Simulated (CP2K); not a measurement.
# BLYP-D3(BJ)/DZVP-MOLOPT-SR-GTH (core potential) run of BBr2F (dibromofluoroborane)

What is the vertical ionisation energy of BBr2F (dibromofluoroborane) at BLYP-D3(BJ)/DZVP-MOLOPT-SR-GTH (core potential)? 

The calculation is run with CP2K 2026.2.

1 further run of the same task is left out (set aside as unsound or not needed).

## (1) The molecule

BBr2F has 4 atoms, charge 0, and is taken as a singlet. SMILES: `FB(Br)Br`. The shape is that of a PBE0-D4/def2-TZVP optimisation.

Bond lengths: F1–B2 1.307 Å, B2–Br3 1.901 Å, B2–Br4 1.901 Å. Angles: F1–B2–Br3 119.1°, F1–B2–Br4 119.1°, Br3–B2–Br4 121.7°.

## (2) A single-point energy at BLYP-D3(BJ)/DZVP-MOLOPT-SR-GTH (core potential)

The input, job.inp:

```
&GLOBAL
   PROJECT_NAME job
   RUN_TYPE ENERGY
   PRINT_LEVEL MEDIUM
&END GLOBAL
&FORCE_EVAL
   METHOD QUICKSTEP
   &DFT
      BASIS_SET_FILE_NAME BASIS_MOLOPT
      POTENTIAL_FILE_NAME GTH_POTENTIALS
      &QS
         METHOD GPW
         EPS_DEFAULT 1.0E-10
      &END QS
      &MGRID
         CUTOFF 400
         REL_CUTOFF 50
         NGRIDS 4
      &END MGRID
      # isolated system
      &POISSON
         PERIODIC NONE
         POISSON_SOLVER MULTIPOLE
      &END POISSON
      &SCF
         SCF_GUESS ATOMIC
         EPS_SCF 1.0E-06
         MAX_SCF 100
         ADDED_MOS 3
         &DIAGONALIZATION
            ALGORITHM STANDARD
         &END DIAGONALIZATION
         &MIXING
            METHOD DIRECT_P_MIXING
            ALPHA 0.4
         &END MIXING
      &END SCF
      # functional
      &XC
         &XC_FUNCTIONAL BLYP
         &END XC_FUNCTIONAL
         &VDW_POTENTIAL
            POTENTIAL_TYPE PAIR_POTENTIAL
            &PAIR_POTENTIAL
               TYPE DFTD3(BJ)
               PARAMETER_FILE_NAME dftd3.dat
               REFERENCE_FUNCTIONAL BLYP
               R_CUTOFF 15
            &END PAIR_POTENTIAL
         &END VDW_POTENTIAL
      &END XC
      # extra output
      &PRINT
         &MOMENTS
            PERIODIC F
            REFERENCE COM
            MAX_MOMENT 1
         &END MOMENTS
         &MO ON
            ENERGIES T
            OCCUPATION_NUMBERS T
            NDIGITS 6
            &EACH
               QS_SCF 0
            &END EACH
            ADD_LAST NUMERIC
         &END MO
         &HIRSHFELD OFF
         &END HIRSHFELD
      &END PRINT
   &END DFT
   &SUBSYS
      &CELL
         ABC 9.3 9.7 8.8
         PERIODIC NONE
      &END CELL
      &COORD
         F      5.787010     5.570825     4.963635
         B      4.594420     5.148635     4.633425
         Br     3.987420     3.475445     5.300715
         Br     3.512990     6.224555     3.499285
      &END COORD
      &KIND F
         BASIS_SET DZVP-MOLOPT-SR-GTH-q7
         POTENTIAL GTH-BLYP-q7
      &END KIND
      &KIND B
         BASIS_SET DZVP-MOLOPT-SR-GTH-q3
         POTENTIAL GTH-BLYP-q3
      &END KIND
      &KIND Br
         BASIS_SET DZVP-MOLOPT-SR-GTH-q7
         POTENTIAL GTH-BLYP-q7
      &END KIND
   &END SUBSYS
&END FORCE_EVAL
```

On the command line:

```bash
OMP_NUM_THREADS=1 cp2k.psmp -i job.inp > job.out 2>&1
```

Log:

```text
CP2K| version string:                                       CP2K version 2026.2
[...]
 GLOBAL| Method name                                                        CP2K
[...]
 GLOBAL| Run type                                                         ENERGY
[...]
 DFT| Spin restricted Kohn-Sham (RKS) calculation                            RKS
 DFT| Multiplicity                                                             1
[...]
 DFT| Charge                                                                   0
[...]
 FUNCTIONAL| BECKE88:
 FUNCTIONAL| LYP:
[...]
 QS| Method:                                                                 GPW
[...]
 QS| Density cutoff [a.u.]:                                                200.0
[...]
 QS| Relative density cutoff [a.u.]:                                        25.0
[...]
                             - Atoms:                                          4
[...]
                             - Spherical basis functions:                     52
[...]
 Number of electrons:                                                         24
[...]
     1 P_Mix/Diag. 0.40E+00    0.5     1.51878578       -53.8966908064 -5.39E+01
[...]
    13 DIIS/Diag.  0.65E-06    0.6     0.00000028       -53.8944123243 -5.73E-12
  *** SCF run converged in    13 steps ***
[...]
  Overlap energy of the core charge distribution:               0.00000217207470
  Self energy of the core charge distribution:               -125.91751124613486
  Core Hamiltonian energy:                                     32.55971971681861
  Hartree energy:                                              50.30658344715518
  Exchange-correlation energy:                                -10.83474562113003
  Dispersion energy:                                           -0.00846079313027
  Total energy:                                               -53.89441232434667
[...]
                     Mulliken Population Analysis
 #  Atom  Element  Kind  Atomic population                           Net charge
       1     F        1          7.142567                             -0.142567
       2     B        2          2.568768                              0.431232
       3     Br       3          7.144184                             -0.144184
       4     Br       3          7.144481                             -0.144481
 # Total charge                             24.000000                  0.000000
[...]
  Dipole moment [Debye]
    X= -0.3081818E+00 Y= -0.1178489E+00 Z= -0.7726779E-01  Total=      0.3388727
 ENERGY| Total FORCE_EVAL ( QS ) energy [hartree]            -53.894412324346675
[...]
```

Wall time 8.4 s (1 thread of Arm Neoverse V2, shared host); peak memory 0.69 GiB.

## (3) The doublet cation at the same level

The input, molecule.xyz:

```xyz
4

F      1.316550     0.465960     0.364370
B      0.123960     0.043770     0.034160
Br    -0.483040    -1.629420     0.701450
Br    -0.957470     1.119690    -1.099980
```

The input, molecule.inp:

```
&GLOBAL
    PROJECT molecule
    RUN_TYPE ENERGY
    PRINT_LEVEL MEDIUM
&END GLOBAL

&FORCE_EVAL
    METHOD QS
    &DFT
        BASIS_SET_FILE_NAME BASIS_MOLOPT
        POTENTIAL_FILE_NAME GTH_POTENTIALS
        CHARGE 1
        MULTIPLICITY 2
        UKS T
        &QS
            METHOD GPW
            EPS_DEFAULT 1.0E-10
        &END QS
        ! plane-wave cutoff in Ry
        &MGRID
            CUTOFF 400
            REL_CUTOFF 50
            NGRIDS 4
        &END MGRID
        ! cluster boundary conditions
        &POISSON
            PERIODIC NONE
            POISSON_SOLVER MULTIPOLE
        &END POISSON
        ! self-consistent field
        &SCF
            SCF_GUESS ATOMIC
            EPS_SCF 1.0E-06
            MAX_SCF 50
            &OT ON
                MINIMIZER DIIS
                PRECONDITIONER FULL_ALL
            &END OT
            &OUTER_SCF
                EPS_SCF 1.0E-06
                MAX_SCF 8
            &END OUTER_SCF
        &END SCF
        &XC
            &XC_FUNCTIONAL BLYP
            &END XC_FUNCTIONAL
            &VDW_POTENTIAL
                POTENTIAL_TYPE PAIR_POTENTIAL
                &PAIR_POTENTIAL
                    TYPE DFTD3(BJ)
                    PARAMETER_FILE_NAME dftd3.dat
                    REFERENCE_FUNCTIONAL BLYP
                    R_CUTOFF 15
                &END PAIR_POTENTIAL
            &END VDW_POTENTIAL
        &END XC
        ! extra output
        &PRINT
            &MOMENTS
                PERIODIC F
                REFERENCE COM
                MAX_MOMENT 1
            &END MOMENTS
            &MO_CUBES
                NLUMO 5
                NHOMO -1
                WRITE_CUBE F
            &END MO_CUBES
            &HIRSHFELD OFF
            &END HIRSHFELD
        &END PRINT
    &END DFT
    ! atoms, cell and kinds
    &SUBSYS
        ! vacuum box
        &CELL
            ABC [angstrom] 9.3 9.7 8.8
            PERIODIC NONE
        &END CELL
        &TOPOLOGY
            COORD_FILE_NAME molecule.xyz
            COORD_FILE_FORMAT XYZ
            &CENTER_COORDINATES
            &END CENTER_COORDINATES
        &END TOPOLOGY
        &KIND F
            BASIS_SET DZVP-MOLOPT-SR-GTH-q7
            POTENTIAL GTH-BLYP-q7
        &END KIND
        &KIND B
            BASIS_SET DZVP-MOLOPT-SR-GTH-q3
            POTENTIAL GTH-BLYP-q3
        &END KIND
        &KIND Br
            BASIS_SET DZVP-MOLOPT-SR-GTH-q7
            POTENTIAL GTH-BLYP-q7
        &END KIND
    &END SUBSYS
&END FORCE_EVAL
```

On the command line:

```bash
OMP_NUM_THREADS=1 cp2k.psmp -i molecule.inp -o molecule.out
```

Log:

```text
CP2K| version string:                                       CP2K version 2026.2
[...]
 GLOBAL| Method name                                                        CP2K
[...]
 GLOBAL| Run type                                                         ENERGY
[...]
 DFT| Spin unrestricted (spin-polarized) Kohn-Sham calculation               UKS
 DFT| Multiplicity                                                             2
[...]
 DFT| Charge                                                                   1
[...]
 FUNCTIONAL| BECKE88:
 FUNCTIONAL| LYP:
[...]
 QS| Method:                                                                 GPW
[...]
 QS| Density cutoff [a.u.]:                                                200.0
[...]
 QS| Relative density cutoff [a.u.]:                                        25.0
[...]
                             - Atoms:                                          4
[...]
                             - Spherical basis functions:                     52
[...]
 Number of electrons:                                                         12
[...]
     1 OT DIIS     0.15E+00    1.1     0.07855120       -52.3162896440 -5.23E+01
[...]
    43 OT DIIS     0.15E+00    1.1     0.00000068       -53.5198171591 -3.28E-10
  *** SCF run converged in    43 steps ***
[...]
  Overlap energy of the core charge distribution:               0.00000217207470
  Self energy of the core charge distribution:               -125.91751124613486
  Core Hamiltonian energy:                                     32.19868587849836
  Hartree energy:                                              50.71761189345251
  Exchange-correlation energy:                                -10.51014506381139
  Dispersion energy:                                           -0.00846079313027
  Total energy:                                               -53.51981715905095
[...]
                     Mulliken Population Analysis
 #  Atom  Element  Kind  Atomic population (alpha,beta) Net charge  Spin moment
       1     F        1         3.550265     3.527952    -0.078217     0.022314
       2     B        2         1.240977     1.289220     0.469803    -0.048242
       3     Br       3         3.604753     3.090878     0.304369     0.513875
       4     Br       3         3.604004     3.091951     0.304045     0.512053
 # Total charge and spin       12.000000    11.000000     1.000000     1.000000
[...]
  Dipole moment [Debye]
    X= -0.6648745E+00 Y= -0.2408512E+00 Z= -0.1749695E+00  Total=      0.7284790
[...]
 HOMO - LUMO gap [eV] :    0.457653
 ENERGY| Total FORCE_EVAL ( QS ) energy [hartree]            -53.519817159050952
[...]
```

It took 1.8 min on 1 thread of Arm Neoverse V2, shared host; peak memory 0.88 GiB.

## (4) Summary of results

At BLYP-D3(BJ)/DZVP-MOLOPT-SR-GTH (core potential):

```
                                          quantity          value
                       singlet BBr2F: total energy   -53.89441 Eh
                      singlet BBr2F: dipole moment         0.34 D
                        singlet BBr2F: HOMO energy       -6.98 eV
                        singlet BBr2F: LUMO energy       -1.93 eV
                      singlet BBr2F: HOMO–LUMO gap        5.05 eV
                  singlet BBr2F: dispersion energy  -22.21 kJ/mol
                      doublet cation: total energy   -53.51982 Eh
doublet cation: HOMO energy (highest over α and β)      -13.86 eV
 doublet cation: LUMO energy (lowest over α and β)      -13.40 eV
                 doublet cation: dispersion energy  -22.21 kJ/mol
                              doublet cation: ⟨S²⟩          0.752
vertical ionisation energy (to the doublet cation)      10.193 eV
```

The vertical ionisation energy comes to 10.19 eV (983 kJ/mol). −ε(HOMO) before ionisation, 6.98 eV, is 3.21 eV below this ionisation energy.
